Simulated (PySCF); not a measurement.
# From one method to the next for FrI, part 3 of 3

PySCF 2.14.0; each run moves one setting of the base script, with the edits that it forces. Earlier steps stand in the parts before.

### 5 Scan (RKS)

Edit 3 changes functional: none (Hartree–Fock) → scan; SCF type: RHF → RKS; step after the SCF: mp2 → analyze.

File input.py:

```python
from pyscf import gto, dft

mol = gto.M(
    atom='Fr 0 0 0; I 0 0 3.269',
    basis='crenbl',
    ecp={'Fr': 'crenbl', 'I': 'crenbl'},
    charge=0,
    spin=0,
    verbose=4,
)
mf = dft.RKS(mol, xc='scan')
mf.kernel()
mf.mulliken_pop()
mf.dip_moment()
print('orbital energies (hartree):', mf.mo_energy[..., max(0, mol.nelec[1]-3):mol.nelec[0]+3].round(4))
```

On the command line:

```sh
OMP_NUM_THREADS=1 python input.py
```

The program printed:

```text
[... 36 set-up lines left out, the same as in an earlier log ...]
XC functionals = scan
    J. Sun, A. Ruzsinszky, and J. P. Perdew.,  Phys. Rev. Lett. 115, 036402 (2015)
    J. Sun, A. Ruzsinszky, and J. P. Perdew.,  Phys. Rev. Lett. 115, 036402 (2015)
[... 12 set-up lines left out, the same as in an earlier log ...]
init E= -113.237443751249
  HOMO = -0.820338935966332  LUMO = -0.319817909021976  gap/eV = 13.61987
cycle= 1 E= -129.532249767257  delta_E= -16.3  |g|=  2.6  |ddm|=   48
  HOMO = 0.0032669408354641  LUMO = 0.0119857201140257  gap/eV = 0.23725
cycle= 2 E= -124.599268842576  delta_E= 4.93  |g|= 2.47  |ddm|= 29.3
  HOMO = -0.489436791272209  LUMO = -0.224065175691178  gap/eV = 7.22113
cycle= 3 E= -129.922623033805  delta_E= -5.32  |g|= 1.22  |ddm|= 24.3
  HOMO = -0.435442591479304  LUMO = -0.0904125660882666  gap/eV = 9.38875
cycle= 4 E= -130.430109056448  delta_E= -0.507  |g|= 0.512  |ddm|= 7.97
  HOMO = -0.148762965984586  LUMO = -0.0375349692619655  gap/eV = 3.02667
cycle= 5 E= -130.554608104906  delta_E= -0.124  |g|= 0.155  |ddm|= 6.41
  HOMO = -0.172912266969669  LUMO = -0.0432940701619333  gap/eV = 3.52709
cycle= 6 E= -130.561769140868  delta_E= -0.00716  |g|= 0.0513  |ddm|= 1.79
  HOMO = -0.16768863240495  LUMO = -0.0464166055749442  gap/eV = 3.29998
cycle= 7 E= -130.562604058281  delta_E= -0.000835  |g|= 0.00714  |ddm|= 0.446
  HOMO = -0.167646822207086  LUMO = -0.0461126921458426  gap/eV = 3.30711
cycle= 8 E= -130.562619064499  delta_E= -1.5e-05  |g|= 0.00133  |ddm|= 0.0633
  HOMO = -0.16772508343978  LUMO = -0.0462520904953416  gap/eV = 3.30545
cycle= 9 E= -130.562619501871  delta_E= -4.37e-07  |g|= 0.000359  |ddm|= 0.009
  HOMO = -0.167647095035918  LUMO = -0.0462781155461227  gap/eV = 3.30262
cycle= 10 E= -130.562619549381  delta_E= -4.75e-08  |g|= 7.28e-05  |ddm|= 0.00399
  HOMO = -0.16767140202187  LUMO = -0.0462791796224284  gap/eV = 3.30325
cycle= 11 E= -130.56261955224  delta_E= -2.86e-09  |g|= 4.61e-06  |ddm|= 0.000798
  HOMO = -0.167671076430257  LUMO = -0.0462799955236595  gap/eV = 3.30322
cycle= 12 E= -130.562619552251  delta_E= -1.07e-11  |g|= 3.26e-07  |ddm|= 6.31e-05
  HOMO = -0.167671027672791  LUMO = -0.0462799729549996  gap/eV = 3.30322
Extra cycle  E= -130.562619552251  delta_E= -1.42e-13  |g|= 2.55e-07  |ddm|= 4.02e-06
converged SCF energy = -130.562619552251
 ** Mulliken pop  **
pop of  0 Fr 6s          -2.30233
pop of  0 Fr 7s           3.54262
pop of  0 Fr 8s          -0.83052
pop of  0 Fr 9s           1.62764
pop of  0 Fr 10s          0.03091
pop of  0 Fr 6px         -0.28100
pop of  0 Fr 6py         -0.28100
pop of  0 Fr 6pz         -0.28480
pop of  0 Fr 7px          1.20947
pop of  0 Fr 7py          1.20947
pop of  0 Fr 7pz          1.22226
pop of  0 Fr 8px          1.03702
pop of  0 Fr 8py          1.03702
pop of  0 Fr 8pz          1.02616
pop of  0 Fr 9px          0.04840
pop of  0 Fr 9py          0.04840
pop of  0 Fr 9pz          0.02861
pop of  0 Fr 10px         0.01230
pop of  0 Fr 10py         0.01230
pop of  0 Fr 10pz        -0.01621
pop of  0 Fr 6dxy         0.00000
pop of  0 Fr 6dyz        -0.00183
pop of  0 Fr 6dz^2       -0.00769
pop of  0 Fr 6dxz        -0.00183
pop of  0 Fr 6dx2-y2      0.00000
pop of  0 Fr 7dxy        -0.00000
pop of  0 Fr 7dyz         0.00301
pop of  0 Fr 7dz^2        0.01275
pop of  0 Fr 7dxz         0.00301
pop of  0 Fr 7dx2-y2     -0.00000
pop of  0 Fr 8dxy         0.00000
pop of  0 Fr 8dyz         0.03880
pop of  0 Fr 8dz^2        0.09193
pop of  0 Fr 8dxz         0.03880
pop of  0 Fr 8dx2-y2      0.00000
pop of  0 Fr 9dxy         0.00000
pop of  0 Fr 9dyz         0.04624
pop of  0 Fr 9dz^2       -0.01537
pop of  0 Fr 9dxz         0.04624
pop of  0 Fr 9dx2-y2      0.00000
pop of  1 I 5s           -2.41355
pop of  1 I 6s            3.20375
pop of  1 I 7s            1.26403
pop of  1 I 5px          -0.09299
pop of  1 I 5py          -0.09299
pop of  1 I 5pz          -0.09458
pop of  1 I 6px           0.81978
pop of  1 I 6py           0.81978
pop of  1 I 6pz           0.83352
pop of  1 I 7px           1.16034
pop of  1 I 7py           1.16034
pop of  1 I 7pz           1.07948
pop of  1 I 4dxy          0.46174
pop of  1 I 4dyz          0.46143
pop of  1 I 4dz^2         0.46142
pop of  1 I 4dxz          0.46143
pop of  1 I 4dx2-y2       0.46175
pop of  1 I 5dxy          0.53994
pop of  1 I 5dyz          0.53998
pop of  1 I 5dz^2         0.53978
pop of  1 I 5dxz          0.53998
pop of  1 I 5dx2-y2       0.53990
pop of  1 I 6dxy          0.83733
pop of  1 I 6dyz          0.83686
pop of  1 I 6dz^2         0.83684
pop of  1 I 6dxz          0.83686
pop of  1 I 6dx2-y2       0.83737
pop of  1 I 7dxy          0.16099
pop of  1 I 7dyz          0.16219
pop of  1 I 7dz^2         0.16335
pop of  1 I 7dxz          0.16219
pop of  1 I 7dx2-y2       0.16098
 ** Mulliken atomic charges  **
charge of    0Fr =      0.64920
charge of    1I =     -0.64920
Dipole moment(X, Y, Z, Debye): -0.00000,  0.00000, -10.73515
orbital energies (hartree): [-0.1715 -0.1677 -0.1677 -0.0463  0.0002  0.0002]
```

It took 5.7 s on 1 thread of Arm Neoverse V1, shared host; peak memory 0.29 GiB.

Outcome: E(SCF) = -130.562620 Eh, 12 cycles, μ = 10.74 D.

### 6 SCF alone

Edit 4 changes step after the SCF: mp2 → none.

File input.py:

```python
from pyscf import gto, scf

mol = gto.M(
    atom='Fr 0 0 0; I 0 0 3.269',
    basis='crenbl',
    ecp={'Fr': 'crenbl', 'I': 'crenbl'},
    charge=0,
    spin=0,
    verbose=4,
)
mf = scf.RHF(mol)
mf.kernel()
mf.dip_moment()
print('orbital energies (hartree):', mf.mo_energy[..., max(0, mol.nelec[1]-3):mol.nelec[0]+3].round(4))
```

On the command line:

```sh
OMP_NUM_THREADS=1 python input.py
```

The program printed (excerpt; [...] marks lines left out):

```text
[lines on the frontier levels of each cycle are left out]
[... 36 set-up lines left out, the same as in an earlier log ...]
init E= -110.639431259469
cycle= 1 E= -127.944389663262  delta_E= -17.3  |g|= 1.86  |ddm|= 52.2
cycle= 2 E= -128.382047697428  delta_E= -0.438  |g|= 0.77  |ddm|= 14.8
cycle= 3 E= -128.47324869679  delta_E= -0.0912  |g|= 0.0383  |ddm|= 3.81
cycle= 4 E= -128.474000047099  delta_E= -0.000751  |g|= 0.00762  |ddm|= 0.626
cycle= 5 E= -128.474049945764  delta_E= -4.99e-05  |g|= 0.00185  |ddm|=  0.1
cycle= 6 E= -128.474054113049  delta_E= -4.17e-06  |g|= 0.000349  |ddm|= 0.0295
cycle= 7 E= -128.47405431227  delta_E= -1.99e-07  |g|= 0.000105  |ddm|= 0.00457
cycle= 8 E= -128.47405433165  delta_E= -1.94e-08  |g|= 3.21e-05  |ddm|= 0.00147
cycle= 9 E= -128.474054333323  delta_E= -1.67e-09  |g|= 8.59e-06  |ddm|= 0.000481
cycle= 10 E= -128.474054333394  delta_E= -7.08e-11  |g|= 1.44e-06  |ddm|= 9.87e-05
Extra cycle  E= -128.474054333396  delta_E= -2.19e-12  |g|= 5.74e-07  |ddm|= 1.96e-05
converged SCF energy = -128.474054333396
Dipole moment(X, Y, Z, Debye): -0.00000,  0.00000, -11.80801
orbital energies (hartree): [-0.2864 -0.2833 -0.2833 -0.0004  0.0266  0.0266]
```

Run time: 0.98 s. Hardware: 1 thread of Arm Neoverse V1, shared host.

This run: E(SCF) = -128.474054 Eh (no change), 10 cycles, μ = 11.81 D.

### 7 Side by side

This closing draws on all 3 parts.

| run | E(SCF) (hartree) | from base (eV) | cycles | gap (eV) | SCF dipole (D) | after the SCF |
| --- | --- | --- | --- | --- | --- | --- |
| base | -128.474054 | 0 | 10 | 7.70 | 11.81 | MP2 correlation -9.245 eV |
| hcth407 (RKS) | -131.473837 | not comparable | 12 | 2.32 | 10.04 | n/a |
| NEVPT2 | -128.474054 | 0.0000 | 10 | 7.70 | 11.81 | NEVPT2 correlation -9.149 eV (from the SCF energy, the CASSCF gain included) |
| scan (RKS) | -130.562620 | not comparable | 12 | 3.30 | 10.74 | n/a |
| SCF alone | -128.474054 | 0.0000 | 10 | 7.70 | 11.81 | n/a |

Wall time on 1 thread of Arm Neoverse V1, shared host, start-up included: base 1.3 s; hcth407 (RKS) 3 s; NEVPT2 32 s; scan (RKS) 5.7 s; SCF alone 0.98 s.

**Reading.** A lower total energy from another functional means nothing by itself. The dearest run is “NEVPT2”, at 32 s against 1.3 s.
